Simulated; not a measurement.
# TeW: energy against volume, part 2 of 2

Aim, for TeW: follow the energy without spin against volume.

DFT PBE, scalar-relativistic, plane waves, PAW. Earlier steps stand in the parts before.

## Step 8: V/V0 = 1.1, start: no spin polarisation

Input file input.yaml:

```yaml
crystal:
  lattice:
    - [0.0, 3.1606659105, 3.1606659105]
    - [3.1606659105, 0.0, 3.1606659105]
    - [3.1606659105, 3.1606659105, 0.0]
  atoms:
    - { symbol: W, position: [0.0, 0.0, 0.0] }
    - { symbol: Te, position: [0.25, 0.25, 0.25] }
basis:
  ecutwfc: 420
kpoints:
  mp_grid: { grid: [12, 12, 12] }
hamiltonian:
  xc: pbe
scf:
  occupations: { method: gaussian, width: 0.1 }
  lower_state_search: "off"
output:
  forces: true
  stress: true
  eigenvalues: true
  write_density: true
  write_potential: true
  elf: true
  volumetric_format: npy
```

Started as:

```sh
> dft run input.yaml --threads 1 --pin off --max-ram 2560MiB --backend cpu --events-out ev --progress --plain --runs-dir out
```

Log, cut to the lines that bear on the results:

```text
[...]
SCF converged after 7 iterations
Free energy (F): -17361.607260 eV
[...]
E sigma→0 (E₀):  -17361.594018 eV
Entropy (-TS):   -0.026483 eV (-13.241 meV/atom)
Fermi energy:    9.616551 eV
[...]
--- Forces (eV/Å), atoms counted from 1 ---
  atom   1  W      0.00000000    -0.00000000    -0.00000000
  atom   2  Te    -0.00000000    -0.00000000    -0.00000000
[...]
--- Stress (GPa, compression-positive) ---
       -7.983497      -0.000000       0.000000
        0.000000      -7.983497      -0.000000
        0.000000      -0.000000      -7.983497
  P = ⅓ Tr σ = -7.9835 GPa (-79.835 kbar)
--- Band table (eV; the first three rows and the last of 72) ---
  k-point 0: bands = ["-64.2457", "-28.5620", "-28.5620", "-28.5620", "-27.7377", "-27.7377", "-27.7002", "-27.7002", "-27.7002", "-2.8430", "5.8847", "5.8847", "5.8847", "9.3620", "9.3620", "10.6434", "13.5778", "13.5778", "13.5778"]
[...]
```

Wall time 12 s (1 thread of Intel Xeon Platinum 8488C (Sapphire Rapids), shared host); peak memory 0.44 GiB.

Axes a, b and c in the maps are those of this run's conventional cell (a, b, c = 6.321, 6.321, 6.321 Å).

Density in a lattice plane of the grid's cell (edges 6.32 and 6.32 Å, at 0.000 of the third edge), which holds W.

Ten even steps from ' ' (0.01 e/Å³) to '@' (5.04 e/Å³):
```
@@@@**::                                  ::**@@
##++--..                                  ..--++
....                                          ..
                                                
                                                
                                                
                      ......                    
                  ..--++##++--..                
                  ::**@@@@@@**::                
                ..--%%@@##@@%%--..              
                  ::**@@@@@@**::                
                  ..--++##++--..                
                      ......                    
                                                
                                                
                                                
....                                          ..
##++--..                                  ..--++
@@@@**::                                  ::**@@
##@@%%--..                              ..--%%@@
```
Columns run along the first of these edges and rows up along the second, over one cell in 24 and 20 even steps from the bottom left corner. Atoms in the plane (fractional): W at (0.00, 0.00), W at (0.50, 0.50).

ELF in the same plane.

Ten even steps from ' ' (0.00) to '@' (0.72):
```
++##@@##==----::..              ..::----==##@@##
@@@@##------==--::..          ..::--==------**@@
**++------++++==--::..........::--==++++------++
------==++****++==----::::::----==++****++==----
------==++******++==----------==++******++==----
::::----==++****++==----------==++****++==----::
......::--==++++------++**++------++++==--::....
      ..::--==------##@@@@@@**------==--::..    
        ..::----==##@@##++##@@##==----::..      
        ..::----++%%@@--  --@@%%++----::..      
        ..::----==##@@##++##@@##==----::..      
      ..::--==------**@@@@@@##------==--::..    
......::--==++++------++**++------++++==--::....
::::----==++****++==----------==++****++==----::
------==++******++==----------==++******++==----
------==++****++==----::::::----==++****++==----
**++------++++==--::..........::--==++++------++
@@@@**------==--::..          ..::--==------##@@
++##@@##==----::..              ..::----==##@@##
  --@@%%++----::..              ..::----++%%@@--
```
Columns run along the first of these edges and rows up along the second, over one cell in 24 and 20 even steps from the bottom left corner. Atoms in the plane (fractional): W at (0.00, 0.00), W at (0.50, 0.50).

Both are smooth fields of the valence electrons: close to the nuclei they are not physical.

The highest ELF values outside the cores: 0.67 on the Te–W line, 1.3 Å from Te.

This run gives -8680.7970 eV/atom at zero smearing, pressure -7.98 GPa and no gap on the mesh.

## Step 9: V/V0 = 1.18, start: no spin polarisation

input.yaml: that of step 8 with these lines changed.

```diff
@@ -2,5 +2,5 @@
   lattice:
-    - [0.0, 3.1606659105, 3.1606659105]
-    - [3.1606659105, 0.0, 3.1606659105]
-    - [3.1606659105, 3.1606659105, 0.0]
+    - [0.0, 3.2355022022, 3.2355022022]
+    - [3.2355022022, 0.0, 3.2355022022]
+    - [3.2355022022, 3.2355022022, 0.0]
   atoms:
```

Started as:

```sh
> dft run input.yaml --threads 1 --pin off --max-ram 2560MiB --backend cpu --events-out ev --progress --plain --runs-dir out
```

Log, cut to the lines that bear on the results:

```text
Warning: RAYON_NUM_THREADS=1 ignored (pool sized by the plan → 1); use --threads N
[...]
[... 4 set-up lines as earlier in the session ...]
[...]
Crystal: 2 atoms, lattice volume = 67.742 Å³
Basis set: ecut = 420 eV, 1363 PW (Γ), exchange–correlation on 64×64×64 points (8 copies of the dense FFT grid, shifted against one another)
Bands: 19, of which v1, the nominal top of the filled ones, is band 15 counted from 1 (14 counted from 0)
[... 1 set-up line as earlier in the session ...]
Space group: F-43m (ITA 216), of the structure as read, at distance tolerance 4.1e-5 Å
k-points: 72 of 1728 (time reversal used)
[...]
SCF iter   1: F=—  HF=-17361.327297 eV  |F-HF|=—  |Δ(HF+E_count)|=         —  Δρ=2.78e-3  dr2=2.03e-3  ethr=1.77e-3  ⟨swp⟩=5.9  Hψ=7457  notcnv=0
[...]
SCF iter   6: F=-17361.329374 eV  HF=-17361.329374 eV  |F-HF|=4.98e-8  |Δ(HF+E_count)|=   2.22e-7  Δρ=1.18e-5  dr2=7.16e-8  ethr=3.33e-10  ⟨swp⟩=9.0  Hψ=10668  notcnv=0
[...]
SCF converged after 6 iterations
Free energy (F): -17361.329374 eV
[...]
E sigma→0 (E₀):  -17361.314519 eV
Entropy (-TS):   -0.029710 eV (-14.855 meV/atom)
Fermi energy:    8.701500 eV
[...]
--- Forces (eV/Å), atoms counted from 1 ---
  atom   1  W      0.00000000     0.00000000     0.00000000
  atom   2  Te    -0.00000000     0.00000000    -0.00000000
[...]
--- Stress (GPa, compression-positive) ---
      -11.139501      -0.000000       0.000000
       -0.000000     -11.139501      -0.000000
        0.000000      -0.000000     -11.139501
  P = ⅓ Tr σ = -11.1395 GPa (-111.395 kbar)
--- Band table (eV; the first three rows and the last of 72) ---
  k-point 0: bands = ["-65.2657", "-29.5387", "-29.5387", "-29.5387", "-28.6479", "-28.6479", "-28.6281", "-28.6281", "-28.6281", "-3.5071", "5.1499", "5.1499", "5.1499", "8.4755", "8.4755", "9.4216", "12.2621", "12.2621", "12.2621"]
[...]
```

Wall time 9.5 s (1 thread of Intel Xeon Platinum 8488C (Sapphire Rapids), shared host); peak memory 0.44 GiB.

The maps below are laid out on this run's own conventional cell (a, b, c = 6.471, 6.471, 6.471 Å).

Density in a lattice plane of the grid's cell (edges 6.47 and 6.47 Å, at 0.000 of the third edge), which holds W.

Values in e/Å³, 12 rows by 12 columns:
```
4.34 2.10 0.32 0.11 0.05 0.02 0.02 0.02 0.05 0.11 0.32 2.10
0.54 0.32 0.17 0.11 0.07 0.05 0.04 0.05 0.07 0.11 0.17 0.32
0.11 0.11 0.11 0.12 0.11 0.11 0.11 0.11 0.11 0.12 0.11 0.11
0.04 0.05 0.07 0.11 0.17 0.32 0.54 0.32 0.17 0.11 0.07 0.05
0.02 0.02 0.05 0.11 0.32 2.10 4.34 2.10 0.32 0.11 0.05 0.02
0.01 0.02 0.04 0.11 0.54 4.34 3.59 4.34 0.54 0.11 0.04 0.02
0.02 0.02 0.05 0.11 0.32 2.10 4.34 2.10 0.32 0.11 0.05 0.02
0.04 0.05 0.07 0.11 0.17 0.32 0.54 0.32 0.17 0.11 0.07 0.05
0.11 0.11 0.11 0.12 0.11 0.11 0.11 0.11 0.11 0.12 0.11 0.11
0.54 0.32 0.17 0.11 0.07 0.05 0.04 0.05 0.07 0.11 0.17 0.32
4.34 2.10 0.32 0.11 0.05 0.02 0.02 0.02 0.05 0.11 0.32 2.10
3.59 4.34 0.54 0.11 0.04 0.02 0.01 0.02 0.04 0.11 0.54 4.34
```
Columns run along the first of these edges and rows up along the second, over one cell in 12 and 12 even steps from the bottom left corner. Atoms in the plane (fractional): W at (0.00, 0.00), W at (0.50, 0.50).

ELF in the same plane.

Ten even steps from '0' (0.00) to '9' (0.72):
```
579633321000000012333697
996333432100000123433369
653234543211111234543235
333455554322222345555433
333455655433333455655433
222345555433333455554322
111234543235653234543211
000123433369996333432100
000012333697579633321000
000012334894049843321000
000012333697579633321000
000123433369996333432100
111234543235653234543211
222345555433333455554322
333455655433333455655433
333455554322222345555433
653234543211111234543235
996333432100000123433369
579633321000000012333697
049843321000000012334894
```
Columns run along the first of these edges and rows up along the second, over one cell in 24 and 20 even steps from the bottom left corner. Atoms in the plane (fractional): W at (0.00, 0.00), W at (0.50, 0.50).

Both are smooth fields of the valence electrons: close to the nuclei they are not physical.

Outside the cores ELF peaks at 0.69 on the Te–W line, 1.3 Å from Te.

Read-out: -8680.6573 eV/atom at zero smearing, pressure -11.14 GPa and no gap on the mesh.

## Step 10: Summary: the volume

The cell is scaled evenly at fixed fractional positions; V0 is the volume of the base cell. Start: no spin polarisation.

```
V/V0  energy above the lowest (meV/atom)  pressure (GPa)
0.80                                 445            32.2
0.86                                 180            18.1
0.92                                43.3             8.0
0.96                                5.37             2.9
1.00                                0.00            -1.1
1.04                                20.6            -4.4
1.10                                88.7            -8.0
1.18                                 228           -11.1
```

## Step 11: What came out

The summary covers parts 1 to 2.

| quantity | value |
| --- | --- |
| lowest point, start “no spin polarisation” | V/V0 = 1.00 |

**Reading.** For the start “no spin polarisation” the lowest point lies at V/V0 = 1.00. The pressure passes through zero near V/V0 = 0.989, about 28.38 Å³/atom. The base cell is magnetic, so this curve without spin is not the ground state's. The runs treat Te, W without spin-orbit coupling.
